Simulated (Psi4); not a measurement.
**CBrClF2 (SMILES FC(F)(Cl)Br): HF/cc-pVDZ**

What is the energy change on altering one bond length of CBrClF2 at HF/cc-pVDZ? 

Program for the calculation: Psi4 1.11.

2 further runs of the same task are left out: 2 set aside as unsound or not needed.

**1. The structure to begin with**

CBrClF2 has 5 atoms, charge 0, and is taken as a singlet. As SMILES, `FC(F)(Cl)Br`. The coordinates come from a PBE0-D4/def2-TZVP relaxation.

Bond lengths: F1–C2 1.325 Å, C2–F3 1.325 Å, C2–Cl4 1.755 Å, C2–Br5 1.936 Å. Angles: F1–C2–F3 108.1°, F1–C2–Cl4 109.5°, F1–C2–Br5 109.1°, F3–C2–Cl4 109.5°, F3–C2–Br5 109.1°, Cl4–C2–Br5 111.6°.

**2. The energy at HF/cc-pVDZ**

File job.dat:

```
memory 1600 MB

molecule mol {
  F     -1.109500     0.024800     0.813100
  C     -0.019800    -0.087100     0.067100
  F      0.823600    -0.897500     0.690400
  Cl    -0.444800    -0.770600    -1.492300
  Br     0.800400     1.656800    -0.119700
  symmetry c1
}

set globals {
  basis         cc-pVDZ
  puream        true
  e_convergence 1e-09
  d_convergence 1e-08
  scf_type      pk
}

E, wfn = energy('scf', return_wfn=True)
oeprop(wfn, 'MULLIKEN_CHARGES', 'DIPOLE', 'WIBERG_LOWDIN_INDICES', title='SCF')
print_variables()
```

Launch:

```console
psi4 -n 1 job.dat job.out
```

job.out:

```text
[...]
  Running in c1 symmetry.
[...]
  Nuclear repulsion =  442.820372606115598
[...]
  Multiplicity = 1
[...]
  Nalpha       = 38
  Nbeta        = 38
[...]
    Number of basis functions: 87
[...]
   @RHF iter   1: -3268.37124480045486   -1.64518e+00   8.64840e-03 DIIS/ADIIS
[...]
   @RHF iter  12: -3268.61738116494053   -4.54747e-13   4.44988e-09 DIIS
[...]
    Orbital Energies [Eh]
    ---------------------
    Doubly Occupied:
       1A   -490.107178     2A   -104.873456     3A    -65.243727
       4A    -58.600706     5A    -58.599099     6A    -58.599087
       7A    -26.371217     8A    -26.371192     9A    -11.546517
      10A    -10.602215    11A     -9.892717    12A     -8.069759
      13A     -8.065813    14A     -8.065812    15A     -7.506447
      16A     -7.496451    17A     -7.496426    18A     -3.243639
      19A     -3.238663    20A     -3.238642    21A     -3.226990
      22A     -3.226985    23A     -1.741516    24A     -1.669194
      25A     -1.192280    26A     -1.076336    27A     -0.936908
      28A     -0.829331    29A     -0.798261    30A     -0.791594
      31A     -0.719143    32A     -0.681347    33A     -0.645702
      34A     -0.543272    35A     -0.503950    36A     -0.501267
[...]
  @RHF Final Energy: -3268.61738116494053
   => Energetics <=
    Nuclear Repulsion Energy =            442.8203726061155976
    One-Electron Energy =               -5428.4657092611632834
    Two-Electron Energy =                1717.0279554901071606
    Total Energy =                      -3268.6173811649405252
[...]
 Multipole Moments:
 ------------------------------------------------------------------------------------
     Multipole            Electronic (a.u.)      Nuclear  (a.u.)        Total (a.u.)
 ------------------------------------------------------------------------------------
 L = 1.  Multiply by 2.5417464519 to convert [e a0] to [Debye]
 Dipole X            :          3.2508105           -3.1939922            0.0568183
 Dipole Y            :          6.6727809           -6.5277721            0.1450088
 Dipole Z            :          1.0604129           -1.2539933           -0.1935803
 Magnitude           :                                                    0.2484537
[...]
  Mulliken Charges: (a.u.)
   Center  Symbol    Alpha    Beta     Spin     Total
       1     F     4.61018  4.61018  0.00000 -0.22036
       2     C     2.76726  2.76726  0.00000  0.46548
       3     F     4.61020  4.61020  0.00000 -0.22039
       4    CL     8.51696  8.51696  0.00000 -0.03391
       5    BR    17.49541 17.49541  0.00000  0.00919
   Total alpha = 38.00000, Total beta = 38.00000, Total charge =  0.00000
  Wiberg Bond Indices using Orthogonal Lowdin Orbitals:
[...]
```

Wall time 40 s (1 thread of Intel Xeon Platinum 8259CL at 2.50GHz (Skylake/Cascade Lake), shared host); peak memory 0.52 GiB.

**3. The distorted shape**

File input.json:

```json
{
 "schema_name": "qcschema_input",
 "schema_version": 1,
 "molecule": {
  "schema_name": "qcschema_molecule",
  "schema_version": 2,
  "symbols": ["F", "C", "F", "Cl", "Br"],
  "geometry": [-2.71438938, 0.11029953, 1.95943434, -0.03741658, -0.16459515, 0.12680062, 1.55637844, -1.6960292, 1.30466692, -0.84055018, -1.45622295, -2.8200383, 1.51253679, 3.13089824, -0.22620022],
  "molecular_charge": 0,
  "molecular_multiplicity": 1,
  "fix_symmetry": "c1",
  "fix_com": true,
  "fix_orientation": true
 },
 "driver": "energy",
 "model": {
  "method": "hf",
  "basis": "cc-pVDZ"
 },
 "keywords": {
  "puream": true,
  "e_convergence": 1e-09,
  "d_convergence": 1e-08,
  "scf_type": "pk"
 }
}
```

Launch:

```console
psi4 --qcschema input.json -n 1 --memory 1600MB
```

stdout:

```text
[...]
  Running in c1 symmetry.
[...]
  Nuclear repulsion =  425.321505206618269
[...]
  Multiplicity = 1
[...]
  Nalpha       = 38
  Nbeta        = 38
[...]
    Number of basis functions: 87
[...]
   @RHF iter   1: -3268.24407097063340   -2.06166e+00   9.28078e-03 DIIS/ADIIS
[...]
   @RHF iter  13: -3268.54550255338609   -8.64020e-12   7.42007e-09 DIIS
[...]
    Orbital Energies [Eh]
    ---------------------
    Doubly Occupied:
       1A   -490.129925     2A   -104.897326     3A    -65.265993
       4A    -58.623110     5A    -58.621319     6A    -58.621278
       7A    -26.398795     8A    -26.294041     9A    -11.568060
      10A    -10.624753    11A     -9.914441    12A     -8.092315
      13A     -8.088252    14A     -8.088196    15A     -7.528565
      16A     -7.517803    17A     -7.517656    18A     -3.265992
      19A     -3.260741    20A     -3.260538    21A     -3.247904
      22A     -3.247898    23A     -1.726572    24A     -1.527814
      25A     -1.209502    26A     -1.088626    27A     -0.922597
      28A     -0.785623    29A     -0.780650    30A     -0.747327
      31A     -0.635105    32A     -0.616469    33A     -0.606223
      34A     -0.567720    35A     -0.519747    36A     -0.507860
[...]
  @RHF Final Energy: -3268.54550255338609
   => Energetics <=
    Nuclear Repulsion Energy =            425.3215052066182693
    One-Electron Energy =               -5393.2551130949977960
    Two-Electron Energy =                1699.3881053349937247
    Total Energy =                      -3268.5455025533860862
[...]
 Multipole Moments:
 ------------------------------------------------------------------------------------
     Multipole            Electronic (a.u.)      Nuclear  (a.u.)        Total (a.u.)
 ------------------------------------------------------------------------------------
 L = 1.  Multiply by 2.5417464519 to convert [e a0] to [Debye]
 Dipole X            :        -27.3096096           28.0028367            0.6932270
 Dipole Y            :        -69.3734047           69.5665103            0.1931056
 Dipole Z            :         25.0114169          -25.7199437           -0.7085268
 Magnitude           :                                                    1.0098831
[...]
```

The result, in JSON:

```text
{
 "driver": "energy",
 "model": {
  "method": "hf",
  "basis": "cc-pVDZ"
 },
 "success": true,
 "return_result": -3268.545502553386,
 "properties": {
  "calcinfo_nbasis": 87,
  "calcinfo_nmo": 87,
  "calcinfo_nalpha": 38,
  "calcinfo_nbeta": 38,
  "calcinfo_natom": 5,
  "nuclear_repulsion_energy": 425.32150520661827,
  "return_energy": -3268.545502553386,
  "scf_one_electron_energy": -5393.255113094998,
  "scf_two_electron_energy": 1699.3881053349937,
  "scf_dipole_moment": [0.6932270300259589, 0.19310562745113202, -0.7085268369243849],
  "scf_total_energy": -3268.545502553386,
  "scf_iterations": 13
 }
}
```

Wall time 43 s (1 thread of Intel Xeon Platinum 8259CL at 2.50GHz (Skylake/Cascade Lake), shared host); peak memory 0.52 GiB.

**4. Summary of results**

At HF/cc-pVDZ:

| quantity | value |
| --- | --- |
| first shape: total energy | -3268.61738 Eh |
| first shape: dipole moment | 0.63 D |
| first shape: HOMO energy | -12.01 eV |
| first shape: LUMO energy | 2.84 eV |
| first shape: HOMO–LUMO gap | 14.85 eV |
| distorted shape: total energy | -3268.54550 Eh |
| distorted shape: dipole moment | 2.57 D |
| distorted shape: HOMO energy | -12.44 eV |
| distorted shape: LUMO energy | 1.73 eV |
| distorted shape: HOMO–LUMO gap | 14.17 eV |
| energy change with the F1–C2 bond stretched from 1.325 to 1.723 Å | 1.956 eV |

With the F1–C2 bond stretched from 1.325 to 1.723 Å the energy rises by 1.96 eV (189 kJ/mol). The first shape isn't relaxed at this level, so the change isn't measured from a minimum. Mulliken charges (first shape) run from -0.22 on F3 to +0.47 on C2.
